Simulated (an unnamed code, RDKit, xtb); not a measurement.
# C6H9NO: ranking a sample of isomers, part 2 of 2

A sample of isomers of C6H9NO is drawn. Aim: find which of them has the lowest free energy at 298.15 K, then its properties. The sample is small against all isomers, and the most stable one of this formula need not be in it.

xtb, the unnamed code and PySCF; isolated molecules. Earlier steps stand in the parts before.

### Step 7. Harmonic analysis of the finalists

The lowest few go on as finalists. In this search the thermal terms come from GFN2-xTB at its own nearest minimum. The first, c819c:

The input, start.xyz:

```xyz
17
c819c
C     -1.996221    -1.796597    -1.543680
C     -1.089806    -2.053495    -0.593573
C     -0.791827     0.170688     0.106370
C     -0.001092     1.125480     1.013871
C     -1.298167     1.935182     1.257166
C     -2.060481     0.727104     0.754890
N     -3.218351     0.304447     1.012348
O     -0.496883    -1.187640     0.248470
H     -2.362838    -2.621454    -2.155090
H     -2.398562    -0.801014    -1.740469
H     -0.721438    -3.067392    -0.410620
H     -0.724415     0.473007    -0.957205
H      0.319133     0.591780     1.919683
H      0.857750     1.641163     0.565122
H     -1.396849     2.799463     0.581121
H     -1.528365     2.258695     2.281607
H     -3.360123    -0.618352     0.587530
```

Command:

```sh
$ xtb start.xyz --gfn 2 --ohess tight
```

Log, shortened:

```text
* xtb version 6.7.1
[...]
          :  # basis functions                  41          :
[...]
          :  # electrons                        44          :
[...]
          :  Hamiltonian                  GFN2-xTB          :
[...]
          :  net charge                          0          :
          :  unpaired electrons                  0          :
[...]
   *** convergence criteria satisfied after 11 iterations ***
[...]
   *** GEOMETRY OPTIMIZATION CONVERGED AFTER 14 ITERATIONS ***
[...]
   *** convergence criteria satisfied after 3 iterations ***
[...]
         ::                     SUMMARY                     ::
         :::::::::::::::::::::::::::::::::::::::::::::::::::::
         :: total energy             -24.349536832650 Eh    ::
         :: gradient norm              0.000325581128 Eh/a0 ::
         :: HOMO-LUMO gap              3.483359394658 eV    ::
         ::.................................................::
         :: SCC energy               -24.681846132021 Eh    ::
         :: -> isotropic ES            0.025960239989 Eh    ::
         :: -> anisotropic ES          0.002695635337 Eh    ::
         :: -> anisotropic XC          0.016336787173 Eh    ::
         :: -> dispersion             -0.011581951662 Eh    ::
         :: repulsion energy           0.332309299372 Eh    ::
         :: add. restraining           0.000000000000 Eh    ::
         :: total charge              -0.000000000000 e     ::
         :::::::::::::::::::::::::::::::::::::::::::::::::::::
[...]
        22        2.0000           -0.3682351             -10.0202 (HOMO)
        23                         -0.2402241              -6.5368 (LUMO)
[...]
molecular dipole:
                 x           y           z       tot (Debye)
 q only:        0.315       0.352      -0.094
   full:        0.573       0.199      -0.403       1.850
molecular quadrupole (traceless):
[...]
          | TOTAL ENERGY              -24.349536832654 Eh   |
          | TOTAL ENTHALPY            -24.202289396458 Eh   |
          | TOTAL FREE ENERGY         -24.244097423984 Eh   |
          | GRADIENT NORM               0.000325693718 Eh/α |
[...]
```

### Step 8. Thermal terms of the finalists

As xtb prints them, at 298.15 K, with its own treatment of low modes:

| label | SMILES | spin | lowest mode (cm⁻¹) | zero-point (kcal/mol) | G − E (kcal/mol) |
| --- | --- | --- | --- | --- | --- |
| c819c | C=CO[C@@H]1CCC1=N | singlet | 75 | 86.7 | 66.2 |
| c193c | C=COC1=C(N)CC1 | singlet | 60 | 86.5 | 65.9 |
| c986b | C=CO[C@@H]1CC=C1N | singlet | 88 | 86.5 | 66.1 |

### Step 9. Energies at the top level

Each finalist gets a single point at CCSD(T)/def2-SVP + MP2/def2-TZVPP - MP2/def2-SVP.

c819c, CCSD(T)/def2-SVP:

The input, input.yaml:

```yaml
crystal:
  periodic: [false, false, false]
  atoms:
    - {symbol: C, position_ang: [-1.996221, -1.796597, -1.543680]}
    - {symbol: C, position_ang: [-1.089806, -2.053495, -0.593573]}
    - {symbol: C, position_ang: [-0.791827, 0.170688, 0.106370]}
    - {symbol: C, position_ang: [-0.001092, 1.125480, 1.013871]}
    - {symbol: C, position_ang: [-1.298167, 1.935182, 1.257166]}
    - {symbol: C, position_ang: [-2.060481, 0.727104, 0.754890]}
    - {symbol: N, position_ang: [-3.218351, 0.304447, 1.012348]}
    - {symbol: O, position_ang: [-0.496883, -1.187640, 0.248470]}
    - {symbol: H, position_ang: [-2.362838, -2.621454, -2.155090]}
    - {symbol: H, position_ang: [-2.398562, -0.801014, -1.740469]}
    - {symbol: H, position_ang: [-0.721438, -3.067392, -0.410620]}
    - {symbol: H, position_ang: [-0.724415, 0.473007, -0.957205]}
    - {symbol: H, position_ang: [0.319133, 0.591780, 1.919683]}
    - {symbol: H, position_ang: [0.857750, 1.641163, 0.565122]}
    - {symbol: H, position_ang: [-1.396849, 2.799463, 0.581121]}
    - {symbol: H, position_ang: [-1.528365, 2.258695, 2.281607]}
    - {symbol: H, position_ang: [-3.360123, -0.618352, 0.587530]}
basis:
  gaussian: {orbitals: def2-SVP}
correlation: {method: ccsd_t, frozen_orbitals: {H: 0, "N": 1, C: 1, O: 1}}
```

Command:

```sh
$ dft run input.yaml --threads 2 --pin off --max-ram 5220MiB --events-out events.jsonl --progress --plain --runs-dir runs
```

Log, shortened:

```text
Warning: RAYON_NUM_THREADS=2 ignored (pool sized by the plan → 2); use --threads N
Functional definition: HF
  name "HF"
[...]
1614 factors; integrals over basis functions are off by at most 1.4e-3 eV
[...]
mean field -9834.36536009 eV, -361.4062610112 hartree, gradient 2.6e-6 eV, S^2 0.000000; 0 other end points of the search recorded, 0 dependent functions left out
8 core orbitals not correlated: weight in the atoms' cores, before any rotation towards them, 1.000 or more for the frozen orbitals, at most 0.000 for the correlated occupied ones
reference -9834.36536009 eV, -361.4062610112 hartree; 22, 22 occupied and 127, 127 virtual orbitals, 1614 factors
second order -31.29886832 eV of doubles, -0.00000000 eV of singles
cycle   1  -32.04518157 eV  change   -7.5e-1 eV  update   1.3e-1
[...]
cycle   9  -33.11071252 eV  change   -1.1e-5 eV  update   4.2e-5
perturbative correction -1.19063051 eV, -0.0437548641 hartree
Total energy: -9868.66670313 eV, -362.6668121174 hartree
```

Wall time 2.6 min (2 threads of Intel Xeon at 2.50GHz (Skylake/Cascade Lake), shared host); peak memory 1.7 GiB.

### Step 10. c819c at MP2/def2-TZVPP

input.yaml: that of step 9 with these lines changed.

```diff
@@ -21,3 +21,3 @@
 basis:
-  gaussian: {orbitals: def2-SVP}
-correlation: {method: ccsd_t, frozen_orbitals: {H: 0, "N": 1, C: 1, O: 1}}
+  gaussian: {orbitals: def2-TZVPP}
+correlation: {method: mp2, frozen_orbitals: {H: 0, "N": 1, C: 1, O: 1}}
```

Command:

```sh
$ dft run input.yaml --threads 2 --pin off --max-ram 5220MiB --events-out events.jsonl --progress --plain --runs-dir runs
```

Log:

```text
Warning: RAYON_NUM_THREADS=2 ignored (pool sized by the plan → 2); use --threads N
[... 2 set-up lines as earlier in the session ...]
  exchange = exact_x
  correlation = 0
2252 factors; integrals over basis functions are off by at most 1.1e-3 eV
mean field evaluation 1: about -9839.3797 eV, gradient 4.6e1 eV
mean field evaluation 2: about -9839.8551 eV, gradient 4.6e1 eV
mean field evaluation 4: about -9845.4438 eV, gradient 5.9e0 eV
mean field evaluation 8: about -9845.5634 eV, gradient 5.0e-1 eV
mean field evaluation 16: about -9845.5654 eV, gradient 2.4e-6 eV
mean field -9845.56536282 eV, -361.8178535196 hartree, gradient 2.4e-6 eV, S^2 0.000000; 0 other end points of the search recorded, 0 dependent functions left out
8 core orbitals not correlated: weight in the atoms' cores, before any rotation towards them, 1.000 or more for the frozen orbitals, at most 0.000 for the correlated occupied ones
reference -9845.56536282 eV, -361.8178535196 hartree; 22, 22 occupied and 344, 344 virtual orbitals, 2252 factors
second order -38.44707863 eV of doubles, -0.00000000 eV of singles
Total energy: -9884.01244145 eV, -363.2307575990 hartree
```

It took 54 s on 2 threads of Intel Xeon at 2.50GHz (Skylake/Cascade Lake), shared host; peak memory 1.5 GiB.

### Step 11. c193c at CCSD(T)/def2-SVP

The input, input.yaml:

```yaml
crystal:
  periodic: [false, false, false]
  atoms:
    - symbol: C
      position_ang: [1.442124, -0.613105, 0.461364]
    - symbol: C
      position_ang: [0.542056, 0.048211, 1.196523]
    - symbol: C
      position_ang: [-1.325913, -0.186633, -0.220881]
    - symbol: C
      position_ang: [-0.993000, -0.126561, -1.529624]
    - symbol: C
      position_ang: [-2.286892, -0.773034, -1.953351]
    - symbol: C
      position_ang: [-2.667533, -0.812838, -0.441214]
    - symbol: "N"
      position_ang: [0.091464, 0.237499, -2.289916]
    - symbol: O
      position_ang: [-0.777942, 0.209993, 0.957665]
    - symbol: H
      position_ang: [2.471015, -0.657764, 0.820548]
    - symbol: H
      position_ang: [1.193007, -1.122576, -0.470589]
    - symbol: H
      position_ang: [0.809535, 0.540489, 2.135903]
    - symbol: H
      position_ang: [0.745158, 0.872211, -1.848091]
    - symbol: H
      position_ang: [-0.118743, 0.491356, -3.247226]
    - symbol: H
      position_ang: [-2.185228, -1.765964, -2.422111]
    - symbol: H
      position_ang: [-2.946048, -0.147549, -2.579430]
    - symbol: H
      position_ang: [-2.805321, -1.828362, -0.032149]
    - symbol: H
      position_ang: [-3.544101, -0.199678, -0.171864]
basis:
  gaussian: {orbitals: def2-SVP}
correlation: {method: ccsd_t, frozen_orbitals: {H: 0, "N": 1, C: 1, O: 1}}
```

Command:

```sh
$ dft run input.yaml --threads 2 --pin off --max-ram 5220MiB --events-out events.jsonl --progress --plain --runs-dir runs
```

Log, shortened:

```text
Warning: RAYON_NUM_THREADS=2 ignored (pool sized by the plan → 2); use --threads N
[... 2 set-up lines as earlier in the session ...]
[...]
1617 factors; integrals over basis functions are off by at most 1.3e-3 eV
[...]
mean field -9834.11093854 eV, -361.3969111917 hartree, gradient 1.6e-6 eV, S^2 0.000000; 0 other end points of the search recorded, 0 dependent functions left out
8 core orbitals not correlated: weight in the atoms' cores, before any rotation towards them, 1.000 or more for the frozen orbitals, at most 0.000 for the correlated occupied ones
reference -9834.11093854 eV, -361.3969111917 hartree; 22, 22 occupied and 127, 127 virtual orbitals, 1617 factors
second order -31.39271271 eV of doubles, -0.00000000 eV of singles
cycle   1  -32.07097292 eV  change   -6.8e-1 eV  update   1.3e-1
[...]
cycle   9  -33.09965205 eV  change   -1.7e-6 eV  update   3.9e-5
perturbative correction -1.19490260 eV, -0.0439118606 hartree
Total energy: -9868.40549319 eV, -362.6572128293 hartree
```

Run time: 2.4 min. Hardware: 2 threads of Intel Xeon at 2.50GHz (Skylake/Cascade Lake), shared host; peak memory 1.7 GiB.

### Step 12. Free energies and the winner

Energies in kcal/mol from c819c; G adds the thermal terms to the CCSD(T)/def2-SVP + MP2/def2-TZVPP - MP2/def2-SVP energy. The columns left of the relaxed level are at the tight-binding geometries.

| label | SMILES | spin | GFN2-xTB | HF/STO-3G | r2SCAN-D4/def2-SVP | PBE0-D3(BJ)/def2-SVP | HF/def2-SVP | MP2/def2-SVP | CCSD(T)/def2-SVP + MP2/def2-TZVPP - MP2/def2-SVP | G | share at equilibrium | T1 |
| --- | --- | --- | --- | --- | --- | --- | --- | --- | --- | --- | --- | --- |
| c819c | C=CO[C@@H]1CCC1=N | singlet | 0.0 | 0.0 | 0.0 | 0.0 | 0.0 | 0.0 | 0.0 | 0.0 | 99.9 % | 0.012 |
| c986b | C=CO[C@@H]1CC=C1N | singlet | 6.9 | 14.1 | 1.2 | 1.7 | 4.8 | 3.8 | 4.6 | 4.5 | < 0.1 % | 0.012 |
| c193c | C=COC1=C(N)CC1 | singlet | 2.7 | 9.9 | 0.6 | 0.9 | 5.9 | 3.7 | 4.9 | 4.6 | < 0.1 % | 0.012 |

Lowest found: c819c, `C=CO[C@@H]1CCC1=N`, a singlet. Some bond lengths: C1–C2 1.338 Å, C3–C4 1.536 Å, C4–C5 1.548 Å, C3–C6 1.530 Å, C5–C6 1.514 Å, C6–N7 1.259 Å, C2–O8 1.345 Å, C3–O8 1.397 Å, C1–H9 1.090 Å, C1–H10 1.092 Å, C2–H11 1.094 Å, C3–H12 1.108 Å, C4–H13 1.099 Å, C4–H14 1.098 Å, C5–H15 1.102 Å, C5–H16 1.099 Å. Some angles: C1–C2–O8 128.3°, C3–C4–C5 89.2°, C4–C3–C6 87.2°, C4–C3–O8 115.8°, C6–C3–O8 119.1°, C4–C5–C6 87.3°, C3–C6–C5 90.8°, C3–C6–N7 136.7°, C5–C6–N7 131.5°, C2–O8–C3 118.0°.

```xyz
17

C    -1.9962   -1.7966   -1.5437
C    -1.0898   -2.0535   -0.5936
C    -0.7918    0.1707    0.1064
C    -0.0011    1.1255    1.0139
C    -1.2982    1.9352    1.2572
C    -2.0605    0.7271    0.7549
N    -3.2184    0.3044    1.0123
O    -0.4969   -1.1876    0.2485
H    -2.3628   -2.6215   -2.1551
H    -2.3986   -0.8010   -1.7405
H    -0.7214   -3.0674   -0.4106
H    -0.7244    0.4730   -0.9572
H     0.3191    0.5918    1.9197
H     0.8578    1.6412    0.5651
H    -1.3968    2.7995    0.5811
H    -1.5284    2.2587    2.2816
H    -3.3601   -0.6184    0.5875
```

### Step 13. What came out

The summary covers parts 1 to 2.

| quantity | value |
| --- | --- |
| lowest structure found | C=CO[C@@H]1CCC1=N, singlet |
| next finalist | C=CO[C@@H]1CC=C1N, singlet, 4.5 kcal/mol higher in G |
| share at equilibrium, among the finalists | 99.9 % |
| funnel | 8 starts, 8 minima at GFN2-xTB from these starts (11 with those found later), 9 screening runs, 3 relaxed, 3 ranked |

What this shows: The lowest structure found is `C=CO[C@@H]1CCC1=N`. Among the finalists first place is clear (4.5 kcal/mol); structures outside the list aren't covered. GFN2-xTB, HF/STO-3G, r2SCAN-D4/def2-SVP, PBE0-D3(BJ)/def2-SVP, HF/def2-SVP and MP2/def2-SVP already put its bonding pattern lowest among the structures in one piece. 2 minima inside the window were never screened. The search is not exhaustive (a finite list of starts, one conformer a finalist), so a lower isomer can't be ruled out. Only 3 drawn patterns were tried, so whole families of isomers are missing, and the result ranks this sample alone. The lowest isomer need not be the one that is made and kept in a bottle, which depends on barriers.
